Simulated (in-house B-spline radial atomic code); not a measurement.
# Mc²²⁺: excited configurations in jj coupling

Aim: the energies of several excited configurations of Mc²²⁺ above a reference configuration, each from its own self-consistent run.

Method: Dirac-Hartree-Fock, average of configuration, Fermi nucleus, basis-set limit. Code: in-house B-spline radial atomic code version 1.

## (1) What is computed

```
element       : moscovium (Z = 115)
charge        : +22
electrons     : 93
configuration : 1s2 2s2 2p6 3s2 3p6 3d10 4s2 4p6 4d10 4f14 5s2 5p6 5d10 5f-6 5f+1 6s2 6p6
Hamiltonian   : Dirac-Coulomb
nucleus       : Fermi, rms radius 6.104 fm
```

In configurations, a minus sign after the shell means j = l − 1/2 and a plus sign j = l + 1/2; the count of electrons follows.

The configuration is taken from the isoelectronic series, and need not be the lowest at this charge.

The run's settings:

```ini
Z = 115
electrons = 93.0
configuration = 1s2 2s2 2p6 3s2 3p6 3d10 4s2 4p6 4d10 4f14 5s2 5p6 5d10 5f-6 5f+1 6s2 6p6
hamiltonian = dirac
method = hf
spin_polarised = False
nucleus = fermi
rms_radius = 6.103572572549927
mass_number = 290
atomic_mass = 290.196235
speed_of_light = 137.035999084
```

This reference run was done before. Its total energy is -50765.958589 hartree, and its levels are (the highest eight at most):

```
orbital  occupation  energy (eV)  <r> (bohr)
  5p3/2           4     -1059.99      0.5099
  5d3/2           4      -883.77      0.5310
  5d5/2           6      -831.12      0.5520
  6s1/2           2      -646.42      0.7922
  5f5/2           6      -619.43      0.5910
  5f7/2           1      -606.21      0.6018
  6p1/2           2      -591.57      0.8149
  6p3/2           4      -501.69      0.9444
```

## (2) 1s2 2s2 2p6 3s2 3p6 3d10 4s2 4p6 4d10 4f14 5s2 5p6 5d10 5f-1 5f+6 6s2 6p-1 6p+4 8p+1

The run's settings:

```ini
Z = 115
electrons = 93.0
configuration = 1s2 2s2 2p6 3s2 3p6 3d10 4s2 4p6 4d10 4f14 5s2 5p6 5d10 5f-1 5f+6 6s2 6p-1 6p+4 8p+1
hamiltonian = dirac
method = hf
spin_polarised = False
nucleus = fermi
rms_radius = 6.103572572549927
mass_number = 290
atomic_mass = 290.196235
speed_of_light = 137.035999084
```

The program writes no log. Results of the run, from its result record (rounded, main fields):

```text
{
  "status": "converged",
  "iterations": 9,
  "energy [hartree]": {"total": -50750.0899625, "kinetic": 74819.748852, "nuclear": -140869.354515, "coulomb": 15984.5079533, "exact_exchange": -684.992252961},
  "breit [hartree]": {"gaunt": 98.67364, "retardation": -9.875235, "frequency_dependence": -2.876406},
  "qed [hartree]": {"uehling": -38.02585, "wichmann_kroll": 2.433034},
  "recoil [hartree]": 0.04438188,
  "orbitals [hartree, bohr; first row names the columns]": [
    ["name", "occ", "eps", "<r>"],
    ["1s1/2", 2.0, -7628.2377, 0.0093174],
    ["2s1/2", 2.0, -1596.2775, 0.038164],
    ["2p1/2", 2.0, -1557.3793, 0.029337],
    ["2p3/2", 4.0, -1092.4077, 0.043266],
    ["3s1/2", 2.0, -449.91346, 0.10164],
    ["3p1/2", 2.0, -430.56837, 0.093672],
    ["3p3/2", 4.0, -316.8652, 0.11839],
    ["3d3/2", 4.0, -286.42597, 0.10086],
    ["3d5/2", 6.0, -267.88873, 0.10748],
    ["4s1/2", 2.0, -146.8994, 0.21802],
    ["4p1/2", 2.0, -137.25167, 0.21327],
    ["4p3/2", 4.0, -104.17962, 0.2569],
    ["4d3/2", 4.0, -89.139994, 0.24797],
    ["4d5/2", 6.0, -83.955628, 0.25949],
    ["4f5/2", 6.0, -64.294865, 0.23864],
    ["4f7/2", 8.0, -62.867918, 0.24379],
    ["5s1/2", 2.0, -54.202441, 0.42701],
    ["5p1/2", 2.0, -49.569156, 0.43228],
    ["5p3/2", 4.0, -39.761569, 0.50892],
    ["5d3/2", 4.0, -32.661288, 0.52879],
    ["5d5/2", 6.0, -31.524992, 0.55012],
    ["5f5/2", 1.0, -23.275923, 0.58757],
    ["5f7/2", 6.0, -23.017557, 0.59772],
    ["6s1/2", 2.0, -24.209307, 0.78781],
    ["6p1/2", 1.0, -22.222208, 0.81097],
    ["6p3/2", 4.0, -18.908121, 0.93588],
    ["8p3/2", 1.0, -7.6278871, 2.2529]
  ],
  "sum_r [bohr^k]": {"-1": 1226.132, "1": 31.78749, "2": 22.19427},
  "energy_minus_base [hartree]": 15.8686269
}
```

Run time: 1.3 s. Hardware: 1 thread, shared host.

energy_minus_base is the energy less that of the reference run.

## (3) 1s2 2s2 2p6 3s2 3p6 3d10 4s2 4p6 4d10 4f14 5s2 5p6 5d10 5f-3 5f+5 6s2 6p-2 6p+3

The run's settings:

```ini
Z = 115
electrons = 93.0
configuration = 1s2 2s2 2p6 3s2 3p6 3d10 4s2 4p6 4d10 4f14 5s2 5p6 5d10 5f-3 5f+5 6s2 6p-2 6p+3
hamiltonian = dirac
method = hf
spin_polarised = False
nucleus = fermi
rms_radius = 6.103572572549927
mass_number = 290
atomic_mass = 290.196235
speed_of_light = 137.035999084
```

Results of the run:

```text
{
  "status": "converged",
  "iterations": 9,
  "energy [hartree]": {"total": -50768.2841085, "kinetic": 74847.8354366, "nuclear": -141014.913661, "coulomb": 16085.0838733, "exact_exchange": -686.2897578},
  "breit [hartree]": {"gaunt": 98.7027, "retardation": -9.873541, "frequency_dependence": -2.867379},
  "qed [hartree]": {"uehling": -38.03064, "wichmann_kroll": 2.43341},
  "recoil [hartree]": 0.04432367,
  "orbitals [hartree, bohr; first row names the columns]": [
    ["name", "occ", "eps", "<r>"],
    ["1s1/2", 2.0, -7627.008, 0.0093174],
    ["2s1/2", 2.0, -1595.0582, 0.038164],
    ["2p1/2", 2.0, -1556.1844, 0.029336],
    ["2p3/2", 4.0, -1091.1812, 0.043265],
    ["3s1/2", 2.0, -448.67831, 0.10164],
    ["3p1/2", 2.0, -429.37067, 0.093674],
    ["3p3/2", 4.0, -315.62234, 0.1184],
    ["3d3/2", 4.0, -285.24483, 0.10088],
    ["3d5/2", 6.0, -266.63214, 0.10749],
    ["4s1/2", 2.0, -145.72013, 0.21808],
    ["4p1/2", 2.0, -136.10341, 0.21329],
    ["4p3/2", 4.0, -103.01572, 0.25703],
    ["4d3/2", 4.0, -88.002873, 0.24815],
    ["4d5/2", 6.0, -82.794848, 0.25961],
    ["4f5/2", 6.0, -63.188633, 0.23877],
    ["4f7/2", 8.0, -61.677834, 0.24403],
    ["5s1/2", 2.0, -53.147995, 0.42794],
    ["5p1/2", 2.0, -48.629481, 0.43289],
    ["5p3/2", 4.0, -38.74073, 0.51182],
    ["5d3/2", 4.0, -31.89967, 0.53231],
    ["5d5/2", 6.0, -30.507728, 0.55334],
    ["5f5/2", 3.0, -22.420836, 0.59417],
    ["5f7/2", 5.0, -22.082883, 0.60433],
    ["6s1/2", 2.0, -23.52013, 0.79409],
    ["6p1/2", 2.0, -21.505659, 0.81944],
    ["6p3/2", 3.0, -18.32274, 0.94756]
  ],
  "sum_r [bohr^k]": {"-1": 1227.398, "1": 30.15748, "2": 16.97652},
  "energy_minus_base [hartree]": -2.32551912
}
```

Run time: 1.1 s. Hardware: 1 thread, shared host.

## (4) Run with 1s2 2s2 2p6 3s2 3p6 3d10 4s2 4p6 4d10 4f14 5s2 5p6 5d10 5f-6 5f+1 5g-1 6s2 6p-1 6p+4

The run's settings:

```ini
Z = 115
electrons = 93.0
configuration = 1s2 2s2 2p6 3s2 3p6 3d10 4s2 4p6 4d10 4f14 5s2 5p6 5d10 5f-6 5f+1 5g-1 6s2 6p-1 6p+4
hamiltonian = dirac
method = hf
spin_polarised = False
nucleus = fermi
rms_radius = 6.103572572549927
mass_number = 290
atomic_mass = 290.196235
speed_of_light = 137.035999084
```

Results of the run:

```text
{
  "status": "converged",
  "iterations": 9,
  "energy [hartree]": {"total": -50758.5678407, "kinetic": 74828.969656, "nuclear": -140965.997939, "coulomb": 16065.64993, "exact_exchange": -687.189487988},
  "breit [hartree]": {"gaunt": 98.6935, "retardation": -9.871953, "frequency_dependence": -2.873576},
  "qed [hartree]": {"uehling": -38.02428, "wichmann_kroll": 2.432931},
  "recoil [hartree]": 0.04436289,
  "orbitals [hartree, bohr; first row names the columns]": [
    ["name", "occ", "eps", "<r>"],
    ["1s1/2", 2.0, -7627.3819, 0.0093174],
    ["2s1/2", 2.0, -1595.389, 0.038163],
    ["2p1/2", 2.0, -1556.5019, 0.029337],
    ["2p3/2", 4.0, -1091.5105, 0.043265],
    ["3s1/2", 2.0, -448.9948, 0.10164],
    ["3p1/2", 2.0, -429.71489, 0.09368],
    ["3p3/2", 4.0, -315.90209, 0.11838],
    ["3d3/2", 4.0, -285.63906, 0.10088],
    ["3d5/2", 6.0, -266.87624, 0.10746],
    ["4s1/2", 2.0, -145.95605, 0.21802],
    ["4p1/2", 2.0, -136.34613, 0.21325],
    ["4p3/2", 4.0, -103.22485, 0.25689],
    ["4d3/2", 4.0, -88.249119, 0.24814],
    ["4d5/2", 6.0, -82.986707, 0.2594],
    ["4f5/2", 6.0, -63.525311, 0.23826],
    ["4f7/2", 8.0, -61.819008, 0.24396],
    ["5s1/2", 2.0, -53.31433, 0.42767],
    ["5p1/2", 2.0, -48.906811, 0.43383],
    ["5p3/2", 4.0, -38.80826, 0.51028],
    ["5d3/2", 4.0, -32.352021, 0.5312],
    ["5d5/2", 6.0, -30.410937, 0.55281],
    ["5f5/2", 6.0, -22.687754, 0.59218],
    ["5f7/2", 1.0, -22.160184, 0.60351],
    ["5g7/2", 1.0, -14.374106, 0.69479],
    ["6s1/2", 2.0, -23.584661, 0.79404],
    ["6p1/2", 1.0, -21.710351, 0.81593],
    ["6p3/2", 4.0, -18.366099, 0.94721]
  ],
  "sum_r [bohr^k]": {"-1": 1226.972, "1": 30.30942, "2": 17.2739},
  "energy_minus_base [hartree]": 7.39074871
}
```

Wall time 1.2 s (1 thread, shared host).

## (5) Run with 1s2 2s2 2p6 3s2 3p6 3d10 4s2 4p6 4d10 4f14 5s2 5p6 5d10 5f-4 5f+3 6s2 6p-1 6p+4 7d-1

The run's settings:

```ini
Z = 115
electrons = 93.0
configuration = 1s2 2s2 2p6 3s2 3p6 3d10 4s2 4p6 4d10 4f14 5s2 5p6 5d10 5f-4 5f+3 6s2 6p-1 6p+4 7d-1
hamiltonian = dirac
method = hf
spin_polarised = False
nucleus = fermi
rms_radius = 6.103572572549927
mass_number = 290
atomic_mass = 290.196235
speed_of_light = 137.035999084
```

Results of the run:

```text
{
  "status": "converged",
  "iterations": 9,
  "energy [hartree]": {"total": -50753.2857588, "kinetic": 74824.6301502, "nuclear": -140897.102532, "coulomb": 16003.4027421, "exact_exchange": -684.21611913},
  "breit [hartree]": {"gaunt": 98.69496, "retardation": -9.874776, "frequency_dependence": -2.874572},
  "qed [hartree]": {"uehling": -38.02534, "wichmann_kroll": 2.432999},
  "recoil [hartree]": 0.04438145,
  "orbitals [hartree, bohr; first row names the columns]": [
    ["name", "occ", "eps", "<r>"],
    ["1s1/2", 2.0, -7627.9902, 0.0093174],
    ["2s1/2", 2.0, -1596.0203, 0.038164],
    ["2p1/2", 2.0, -1557.1273, 0.029337],
    ["2p3/2", 4.0, -1092.1467, 0.043266],
    ["3s1/2", 2.0, -449.66811, 0.10164],
    ["3p1/2", 2.0, -430.35989, 0.09368],
    ["3p3/2", 4.0, -316.59942, 0.11839],
    ["3d3/2", 4.0, -286.26238, 0.10088],
    ["3d5/2", 6.0, -267.58815, 0.10748],
    ["4s1/2", 2.0, -146.67558, 0.21803],
    ["4p1/2", 2.0, -137.04984, 0.21326],
    ["4p3/2", 4.0, -103.95276, 0.2569],
    ["4d3/2", 4.0, -88.94772, 0.24806],
    ["4d5/2", 6.0, -83.719959, 0.25945],
    ["4f5/2", 6.0, -64.166685, 0.23857],
    ["4f7/2", 8.0, -62.58214, 0.24392],
    ["5s1/2", 2.0, -54.003776, 0.42715],
    ["5p1/2", 2.0, -49.501823, 0.43286],
    ["5p3/2", 4.0, -39.499939, 0.50911],
    ["5d3/2", 4.0, -32.768438, 0.52914],
    ["5d5/2", 6.0, -31.153824, 0.55063],
    ["5f5/2", 4.0, -23.175951, 0.58795],
    ["5f7/2", 3.0, -22.785486, 0.59883],
    ["6s1/2", 2.0, -24.051785, 0.78866],
    ["6p1/2", 1.0, -22.126662, 0.81033],
    ["6p3/2", 4.0, -18.748821, 0.93782],
    ["7d3/2", 1.0, -9.8811725, 1.6628]
  ],
  "sum_r [bohr^k]": {"-1": 1226.373, "1": 31.18801, "2": 19.63222},
  "energy_minus_base [hartree]": 12.6728306
}
```

Wall time 1.2 s (1 thread, shared host).

## (6) Configuration 1s2 2s2 2p6 3s2 3p6 3d10 4s2 4p6 4d10 4f14 5s2 5p6 5d10 5f-6 6s2 6p6 7g+1

The run's settings:

```ini
Z = 115
electrons = 93.0
configuration = 1s2 2s2 2p6 3s2 3p6 3d10 4s2 4p6 4d10 4f14 5s2 5p6 5d10 5f-6 6s2 6p6 7g+1
hamiltonian = dirac
method = hf
spin_polarised = False
nucleus = fermi
rms_radius = 6.103572572549927
mass_number = 290
atomic_mass = 290.196235
speed_of_light = 137.035999084
```

Results of the run:

```text
{
  "status": "converged",
  "iterations": 9,
  "energy [hartree]": {"total": -50750.2473301, "kinetic": 74837.989718, "nuclear": -140873.844928, "coulomb": 15972.9122325, "exact_exchange": -687.304353061},
  "breit [hartree]": {"gaunt": 98.76665, "retardation": -9.878521, "frequency_dependence": -2.872132},
  "qed [hartree]": {"uehling": -38.03318, "wichmann_kroll": 2.433587},
  "recoil [hartree]": 0.04433792,
  "orbitals [hartree, bohr; first row names the columns]": [
    ["name", "occ", "eps", "<r>"],
    ["1s1/2", 2.0, -7628.2655, 0.0093174],
    ["2s1/2", 2.0, -1596.3994, 0.038165],
    ["2p1/2", 2.0, -1557.5013, 0.029338],
    ["2p3/2", 4.0, -1092.5359, 0.043267],
    ["3s1/2", 2.0, -450.10396, 0.10164],
    ["3p1/2", 2.0, -430.83381, 0.093682],
    ["3p3/2", 4.0, -317.01286, 0.11839],
    ["3d3/2", 4.0, -286.75712, 0.10089],
    ["3d5/2", 6.0, -267.97458, 0.10747],
    ["4s1/2", 2.0, -147.08673, 0.218],
    ["4p1/2", 2.0, -137.49007, 0.21319],
    ["4p3/2", 4.0, -104.34589, 0.25684],
    ["4d3/2", 4.0, -89.365687, 0.24806],
    ["4d5/2", 6.0, -84.10337, 0.25931],
    ["4f5/2", 6.0, -64.639836, 0.23806],
    ["4f7/2", 8.0, -62.928514, 0.2439],
    ["5s1/2", 2.0, -54.357514, 0.42673],
    ["5p1/2", 2.0, -49.971581, 0.43211],
    ["5p3/2", 4.0, -39.752232, 0.50838],
    ["5d3/2", 4.0, -33.296763, 0.52883],
    ["5d5/2", 6.0, -31.278209, 0.54953],
    ["5f5/2", 6.0, -23.541636, 0.58616],
    ["6s1/2", 2.0, -24.370969, 0.78623],
    ["6p1/2", 2.0, -22.34006, 0.8078],
    ["6p3/2", 4.0, -18.947986, 0.93442],
    ["7g9/2", 1.0, -6.4858857, 2.2102]
  ],
  "sum_r [bohr^k]": {"-1": 1226.171, "1": 31.87317, "2": 22.34395},
  "energy_minus_base [hartree]": 15.7112593
}
```

Wall time 1.3 s (1 thread, shared host).

## (7) Energies above the reference

| net move | configuration | energy above the reference (eV) | largest <r> (bohr) |
| --- | --- | --- | --- |
| 3×5f5/2, 6p3/2 → 4×5f7/2 | 1s2 2s2 2p6 3s2 3p6 3d10 4s2 4p6 4d10 4f14 5s2 5p6 5d10 5f-3 5f+5 6s2 6p-2 6p+3 | -63.281 | 0.948 |
| 6p1/2 → 5g7/2 | 1s2 2s2 2p6 3s2 3p6 3d10 4s2 4p6 4d10 4f14 5s2 5p6 5d10 5f-6 5f+1 5g-1 6s2 6p-1 6p+4 | 201.11 | 0.947 |
| 2×5f5/2, 6p1/2 → 2×5f7/2, 7d3/2 | 1s2 2s2 2p6 3s2 3p6 3d10 4s2 4p6 4d10 4f14 5s2 5p6 5d10 5f-4 5f+3 6s2 6p-1 6p+4 7d-1 | 344.85 | 1.66 |
| 5f7/2 → 7g9/2 | 1s2 2s2 2p6 3s2 3p6 3d10 4s2 4p6 4d10 4f14 5s2 5p6 5d10 5f-6 6s2 6p6 7g+1 | 427.53 | 2.21 |
| 5×5f5/2, 6p1/2 → 5×5f7/2, 8p3/2 | 1s2 2s2 2p6 3s2 3p6 3d10 4s2 4p6 4d10 4f14 5s2 5p6 5d10 5f-1 5f+6 6s2 6p-1 6p+4 8p+1 | 431.81 | 2.25 |

**Reading.** The lowest of them is 3×5f5/2, 6p3/2 → 4×5f7/2 at -63.281 eV and the highest 5×5f5/2, 6p1/2 → 5×5f7/2, 8p3/2 at 431.81 eV. A negative value (3×5f5/2, 6p3/2 → 4×5f7/2) means that this method puts that configuration under the reference. These are averages over configurations, without correlation, not spectroscopic levels.
